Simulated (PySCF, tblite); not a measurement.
# C₄H₁₀F₂Ge₂: geometry, infrared bands and NMR shifts

Wanted: the infrared bands and NMR shifts of C₄H₁₀F₂Ge₂ (`FC(F)C/C=[CH]/[GeH2][GeH3]`), by calculation.

Programs: tblite 0.8.0 and PySCF 2.14.0, with density-fitted response routines of our own. Each step states its level of theory. These are calculated values for one molecule in the gas phase, unless marked as measured. Atoms are numbered from 0 throughout.

## (1) The molecule as given

18 atoms, charge 0, multiplicity 1; geometry from: force field or distance geometry start.

Bonds of the start (Å): F0–C1 1.37, C1–F2 1.37, C1–C3 1.52, C3–C4 1.49, C4–C5 1.33, C5–Ge6 1.91, Ge6–Ge7 2.39, C1–H8 1.12, C3–H9 1.10, C3–H10 1.10, C4–H11 1.08, C5–H12 1.09, Ge6–H13 1.57, Ge6–H14 1.55, Ge7–H15 1.56, Ge7–H16 1.55, Ge7–H17 1.56.

## (2) Optimising the geometry with GFN2-xTB

Job settings and geometry (Å):

```
{"job": {"kind": "relax", "xc": "GFN2-xTB", "basis": "xTB"}, "charge": 0, "multiplicity": 1}
F     -2.693400     1.415100     0.106700
C     -2.866000     0.148900     0.602400
F     -4.175300    -0.233100     0.681000
C     -2.023000    -0.751600    -0.284400
C     -0.618300    -0.263900    -0.153700
C     -0.036900     0.144500    -1.279900
Ge     1.747400     0.821100    -1.390500
Ge     3.271200    -0.220700     0.123900
H     -2.394600     0.082900     1.621100
H     -2.417800    -0.687600    -1.310400
H     -2.159200    -1.779800     0.088400
H     -0.081400    -0.228400     0.777700
H     -0.612500     0.095900    -2.202100
H      2.271100     0.476900    -2.830900
H      1.837200     2.354300    -1.217900
H      4.539400    -0.722900    -0.632600
H      2.599000    -1.420400     0.831500
H      3.804400     0.775100     1.193300
```

Run with:

```console
OMP_NUM_THREADS=1 python probes_run.py task.json out
```

The driver reads the jobs from task.json and runs them one after another.

The program printed:

```text
step      E/eV     max force
  0    -732.84413    1.688
  1    -732.97805    1.161
  2    -733.11129    0.882
  3    -733.16585    0.630
  4    -733.20597    0.345
  5    -733.22201    0.293
  6    -733.23351    0.291
  7    -733.24502    0.280
  8    -733.25742    0.328
  9    -733.26773    0.241
 10    -733.27367    0.190
 11    -733.27799    0.152
 12    -733.28294    0.210
 13    -733.28786    0.196
 14    -733.29114    0.159
 15    -733.29286    0.104
 16    -733.29397    0.081
 17    -733.29496    0.083
 18    -733.29591    0.080
 19    -733.29681    0.096
 20    -733.29781    0.099
 21    -733.29886    0.084
 22    -733.29963    0.059
 23    -733.30003    0.037
 24    -733.30027    0.041
 25    -733.30051    0.043
 26    -733.30078    0.037
 27    -733.30105    0.039
 28    -733.30132    0.043
 29    -733.30162    0.046
 30    -733.30200    0.046
 31    -733.30241    0.051
 32    -733.30276    0.058
 33    -733.30307    0.057
 34    -733.30340    0.049
 35    -733.30379    0.051
 36    -733.30421    0.048
 37    -733.30460    0.046
 38    -733.30498    0.046
 39    -733.30538    0.049
 40    -733.30585    0.047
 41    -733.30638    0.065
 42    -733.30688    0.075
 43    -733.30728    0.057
 44    -733.30759    0.043
 45    -733.30789    0.047
 46    -733.30824    0.055
 47    -733.30870    0.070
 48    -733.30923    0.060
 49    -733.30974    0.064
 50    -733.31019    0.052
 51    -733.31059    0.053
 52    -733.31092    0.048
 53    -733.31121    0.036
 54    -733.31146    0.041
 55    -733.31170    0.044
 56    -733.31191    0.042
 57    -733.31205    0.029
 58    -733.31219    0.027
 59    -733.31231    0.027
 60    -733.31241    0.035
 61    -733.31251    0.034
 62    -733.31261    0.027
 63    -733.31270    0.026
 64    -733.31280    0.021
 65    -733.31291    0.025
 66    -733.31299    0.022
 67    -733.31306    0.019
 68    -733.31311    0.015
 69    -733.31315    0.016
 70    -733.31318    0.016
 71    -733.31321    0.014
 72    -733.31325    0.015
 73    -733.31329    0.019
 74    -733.31334    0.018
 75    -733.31338    0.016
 76    -733.31343    0.019
 77    -733.31348    0.017
 78    -733.31353    0.017
 79    -733.31358    0.016
 80    -733.31365    0.020
 81    -733.31376    0.030
 82    -733.31395    0.036
 83    -733.31420    0.035
 84    -733.31443    0.026
 85    -733.31462    0.029
 86    -733.31482    0.042
 87    -733.31508    0.048
 88    -733.31538    0.038
 89    -733.31566    0.041
 90    -733.31593    0.045
 91    -733.31621    0.044
 92    -733.31648    0.042
 93    -733.31670    0.027
 94    -733.31687    0.030
 95    -733.31704    0.037
 96    -733.31724    0.040
 97    -733.31745    0.040
 98    -733.31761    0.031
 99    -733.31770    0.053
100    -733.31788    0.033
101    -733.31818    0.033
102    -733.31869    0.050
103    -733.31895    0.049
104    -733.31928    0.039
105    -733.31945    0.037
106    -733.31976    0.041
107    -733.32013    0.051
108    -733.32054    0.048
109    -733.32093    0.035
110    -733.32118    0.041
111    -733.32141    0.040
112    -733.32171    0.046
113    -733.32205    0.037
114    -733.32228    0.038
115    -733.32246    0.031
116    -733.32266    0.039
117    -733.32297    0.050
118    -733.32350    0.068
119    -733.32409    0.057
120    -733.32467    0.062
121    -733.32534    0.062
122    -733.32595    0.070
123    -733.32678    0.074
124    -733.32746    0.064
125    -733.32804    0.067
126    -733.32888    0.070
127    -733.32965    0.072
128    -733.33039    0.060
129    -733.33067    0.041
130    -733.33095    0.030
131    -733.33111    0.046
132    -733.33127    0.023
133    -733.33135    0.015
134    -733.33139    0.013
135    -733.33141    0.012
136    -733.33144    0.015
137    -733.33147    0.016
138    -733.33151    0.018
139    -733.33157    0.018
140    -733.33164    0.015
141    -733.33169    0.012
142    -733.33172    0.011
143    -733.33174    0.011
144    -733.33177    0.012
145    -733.33181    0.016
146    -733.33186    0.014
147    -733.33190    0.015
148    -733.33195    0.015
149    -733.33200    0.018
150    -733.33206    0.024
151    -733.33212    0.019
152    -733.33217    0.018
153    -733.33222    0.017
154    -733.33225    0.013
155    -733.33227    0.011
156    -733.33228    0.006
```

Step by step: (not every step is listed)

```csv
step,energy from step 0 (eV),largest force (eV/Å)
0,0.0000,1.6878
1,-0.1339,1.1613
2,-0.2672,0.8817
3,-0.3217,0.6295
4,-0.3618,0.3450
5,-0.3779,0.2930
6,-0.3894,0.2908
7,-0.4009,0.2803
8,-0.4133,0.3275
22,-0.4555,0.0588
36,-0.4601,0.0484
50,-0.4661,0.0522
64,-0.4687,0.0212
78,-0.4694,0.0168
92,-0.4724,0.0420
106,-0.4756,0.0407
120,-0.4805,0.0623
134,-0.4873,0.0131
148,-0.4878,0.0151
151,-0.4880,0.0191
152,-0.4880,0.0184
153,-0.4881,0.0172
154,-0.4881,0.0133
155,-0.4881,0.0106
156,-0.4882,0.0059
```

Close pairs (by a distance rule), those that changed most:

```csv
bond,before (Å),after (Å),change (Å)
Ge7–H15,1.560,1.496,-0.064
Ge6–H13,1.571,1.509,-0.061
Ge7–H17,1.555,1.500,-0.056
Ge7–H16,1.547,1.501,-0.045
C5–Ge6,1.911,1.950,+0.038
Ge6–H14,1.545,1.508,-0.038
C1–H8,1.124,1.102,-0.023
F0–C1,1.371,1.355,-0.016
```

The end geometry stands in the next job.

## (3) Infrared spectrum with GFN2-xTB

Job settings and geometry (Å):

```
{"job": {"kind": "ir", "xc": "GFN2-xTB", "basis": "xTB"}, "charge": 0, "multiplicity": 1}
F     -2.556518     1.416218     0.784886
C     -2.572285     0.067162     0.906445
F     -3.865162    -0.275045     1.132790
C     -2.051373    -0.600208    -0.359103
C     -0.587950    -0.334915    -0.529735
C     -0.034485     0.259134    -1.575824
Ge     1.884159     0.586323    -1.692531
Ge     2.986427    -0.088409     0.303387
H     -1.995707    -0.192272     1.808446
H     -2.617023    -0.219127    -1.211529
H     -2.236555    -1.673216    -0.259956
H      0.035477    -0.664043     0.297300
H     -0.664710     0.584233    -2.393663
H      2.411282    -0.118777    -2.918684
H      2.091754     2.046173    -2.006735
H      4.465587     0.135190     0.303192
H      2.816476    -1.547584     0.613049
H      2.481847     0.625479     1.521849
```

The program printed:

```text
mode    cm-1     km/mol
  1      19.8      1.56
  2      40.1      0.97
  3      43.2      1.72
  4      65.5      0.15
  5      86.7      0.43
  6     118.9      0.44
  7     194.5      4.88
  8     239.8      6.46
  9     256.6      0.50
 10     301.8     18.33
 11     312.2     24.35
 12     400.8     32.39
 13     420.8      5.48
 14     438.5     13.79
 15     450.0      8.83
 16     536.8     10.87
 17     601.7     50.27
 18     616.2    457.50
 19     677.2    300.30
 20     718.8     23.39
 21     793.8    403.07
 22     867.1    213.02
 23     872.8     66.32
 24     875.2    103.73
 25     885.8     23.20
 26     997.2     48.46
 27    1010.2     17.28
 28    1028.7    180.18
 29    1079.6     11.94
 30    1099.2    111.86
 31    1142.7     19.32
 32    1204.4     11.56
 33    1244.9      8.75
 34    1277.0     24.21
 35    1298.9      4.27
 36    1320.1     41.17
 37    1440.5      7.26
 38    1676.0     29.97
 39    1899.9    207.72
 40    1939.0    322.51
 41    1958.9    411.33
 42    2020.7    636.33
 43    2044.0    500.32
 44    2884.5     33.51
 45    2968.6     11.07
 46    2988.7     29.61
 47    3003.7     29.86
 48    3029.4     42.61
```

The strongest bands and the atoms that carry them (share of the mass-weighted mode):

```csv
cm⁻¹,km/mol,atoms
616,457.5,"H13 59 %, H14 14 %"
677,300.3,"C5 48 %, H12 13 %"
794,403.1,"H17 23 %, H16 22 %, H15 21 %, H13 14 %"
867,213.0,"H14 37 %, H13 37 %"
1939,322.5,"H16 42 %, H17 29 %, H15 18 %"
1959,411.3,"H14 62 %, H13 34 %"
2021,636.3,"H17 48 %, H16 47 %"
2044,500.3,"H15 77 %, H17 16 %"
```

## (4) Nuclear shieldings: PBE0/pcSseg-1

Settings changed since step 3:

```diff
@@ -1,2 +1,2 @@
-{"job": {"kind": "ir", "xc": "GFN2-xTB", "basis": "xTB"}, "charge": 0, "multiplicity": 1}
+{"job": {"kind": "nmr", "xc": "PBE0", "basis": "pcSseg-1"}, "charge": 0, "multiplicity": 1}
 F     -2.556518     1.416218     0.784886
```

With the program's defaults for keys left out, this is: GIAO PBE0/pcSseg-1 NMR shielding, non-relativistic, gas phase.

The program printed:

```text
coarse grid: 70872 points
cycle   1  E = -4510.5768030714  dE = -4.914e-01  |g| = 1.351e+00  |ddm| = 3.925e+00
cycle   2  E = -4510.4762983093  dE =  1.005e-01  |g| = 1.498e+00  |ddm| = 1.373e+00
cycle   3  E = -4510.7259528264  dE = -2.497e-01  |g| = 1.916e-01  |ddm| = 9.076e-01
cycle   4  E = -4510.7311340852  dE = -5.181e-03  |g| = 8.741e-02  |ddm| = 1.661e-01
cycle   5  E = -4510.7324436193  dE = -1.310e-03  |g| = 1.923e-02  |ddm| = 7.363e-02
cycle   6  E = -4510.7325316864  dE = -8.807e-05  |g| = 4.701e-03  |ddm| = 1.706e-02
cycle   7  E = -4510.7325356926  dE = -4.006e-06  |g| = 9.320e-04  |ddm| = 4.403e-03
final grid: 147840 points
cycle   8  E = -4510.7325749939  dE =  3.037e-08  |g| = 1.179e-03  |ddm| = 2.760e-03
cycle   9  E = -4510.7325747557  dE =  2.382e-07  |g| = 1.653e-03  |ddm| = 2.456e-03
cycle  10  E = -4510.7325753072  dE = -5.515e-07  |g| = 1.825e-04  |ddm| = 1.330e-03
cycle  11  E = -4510.7325753159  dE = -8.626e-09  |g| = 5.005e-05  |ddm| = 1.932e-04
cycle  12  E = -4510.7325753164  dE = -5.639e-10  |g| = 4.365e-06  |ddm| = 4.213e-05
converged SCF energy = -4510.7325753164

GIAO shielding tensors (ppm)
atom      isotropic    diamagn.    paramagn.     s11        s22        s33       span
  0 F      302.682     474.631    -171.949    211.622    325.150    371.275    159.653
  1 C       64.883     245.281    -180.398     46.473     67.230     80.947     34.474
  2 F      305.060     466.078    -161.019    201.371    334.565    379.243    177.872
  3 C      138.461     249.133    -110.672    120.163    138.554    156.666     36.503
  4 C       36.788     260.447    -223.658    -84.266     48.453    146.178    230.444
  5 C       49.017     258.497    -209.480    -57.280     43.739    160.591    217.871
  6 Ge    1564.987    2752.981   -1187.994   1459.070   1549.804   1686.087    227.017
  7 Ge    1701.070    2756.702   -1055.632   1678.618   1698.340   1726.252     47.634
  8 H       25.588      29.733      -4.146     22.877     25.808     28.078      5.201
  9 H       28.951      29.929      -0.978     25.754     29.704     31.395      5.642
 10 H       28.936      29.334      -0.398     25.065     28.583     33.161      8.095
 11 H       25.589      36.593     -11.005     21.350     22.614     32.802     11.452
 12 H       25.161      32.918      -7.757     23.011     23.708     28.765      5.754
 13 H       27.540      28.242      -0.701     20.690     22.182     39.749     19.059
 14 H       27.562      28.467      -0.905     20.778     22.265     39.643     18.865
 15 H       28.518      28.687      -0.169     21.586     22.310     41.656     20.070
 16 H       28.402      29.653      -1.251     21.533     23.202     40.472     18.939
 17 H       28.447      29.888      -1.441     21.458     23.378     40.506     19.048
```

It took 89 s on 1 thread of Arm Neoverse N1, shared host; peak memory 1.1 GiB.

Shifts follow as δ = σ(reference) − σ, with reference shieldings (ppm) from runs at the same level and on the same kind of geometry: ¹H TMS 31.72, ¹³C TMS 186.9, ¹⁹F CFCl3 170.9, ⁷³Ge GeMe4 1331. The references are single molecules in the gas phase, so shifts against H2O, NH3, PH3, H3PO4 or CFCl3 are not on the usual liquid scales and can be off by tens of ppm. Atoms listed in one row are averaged.

```csv
atoms,environment,σ (ppm),δ (ppm)
C4,alkene CH,36.8,150.1
C5,alkene CH,49.0,137.9
C1,sp3 CH bonded to 2 F,64.9,122.0
C3,allylic sp3 CH2,138.5,48.5
H12,hydrogen on an alkene CH,25.16,6.56
H8,hydrogen on an sp3 CH bonded to 2 F,25.59,6.13
H11,hydrogen on an alkene CH,25.59,6.13
"H13, H14","hydrogen on a germanium bonded to C, Ge",27.55,4.17
"H15, H16, H17",hydrogen on a germanium bonded to Ge,28.46,3.26
"H9, H10",hydrogen on an allylic sp3 CH2,28.94,2.77
"F0, F2",fluorine of a CF2 group,303.9,-132.9
Ge6,"germanium bonded to C, Ge, 2 H",1565,-234
Ge7,"germanium bonded to Ge, 3 H",1701,-370
```

The run also stored atomic charges by several schemes (e):

```csv
atoms,Mulliken,IAO,Hirshfeld,ESP fit
"F0, F2",-0.30,-0.31,-0.11,-0.24
C1,0.50,0.46,0.15,0.47
C3,-0.20,-0.30,-0.09,-0.31
C4,-0.19,-0.12,-0.04,-0.09
C5,-0.41,-0.38,-0.13,-0.32
Ge6,0.30,0.39,0.24,0.19
Ge7,-0.07,0.19,0.20,0.08
```

Mayer bond orders: F0–C1 0.96, C1–F2 0.95, C1–C3 1.00, C3–C4 1.01, C4–C5 1.86, C5–Ge6 0.90, Ge6–Ge7 0.92.

## (5) Outcome

```
                                                                 quantity                                   value
                                strongest single infrared mode (GFN2-xTB)                   2021 cm⁻¹, 636 km/mol
                                             zero-point energy (GFN2-xTB)                           73.5 kcal/mol
                                   ¹³C shifts against TMS (PBE0/pcSseg-1)           150.1, 137.9, 122.0, 48.5 ppm
   ¹H shifts against TMS (PBE0/pcSseg-1, means over atoms taken as alike)  6.56, 6.13, 6.13, 4.17, 3.26, 2.77 ppm
¹⁹F shifts against CFCl3 (PBE0/pcSseg-1, means over atoms taken as alike)                              -132.9 ppm
                                ⁷³Ge shifts against GeMe4 (PBE0/pcSseg-1)                          -234, -370 ppm
```

What this shows: The optimisation took 156 steps and gained 0.488 eV; among the close pairs (by a distance rule), Ge7–H15 changed most, from 1.560 to 1.496 Å. All 48 modes are real, so the xTB geometry is a minimum. The strongest single mode, at 2021 cm⁻¹, moves mainly H17 and H16. GFN2-xTB is a fitted tight-binding method: band positions and strengths are rough. Its intensities can rank the bands wrongly. Spin-orbit coupling is left out, which matters for shieldings and couplings at and beside the heavy atoms.
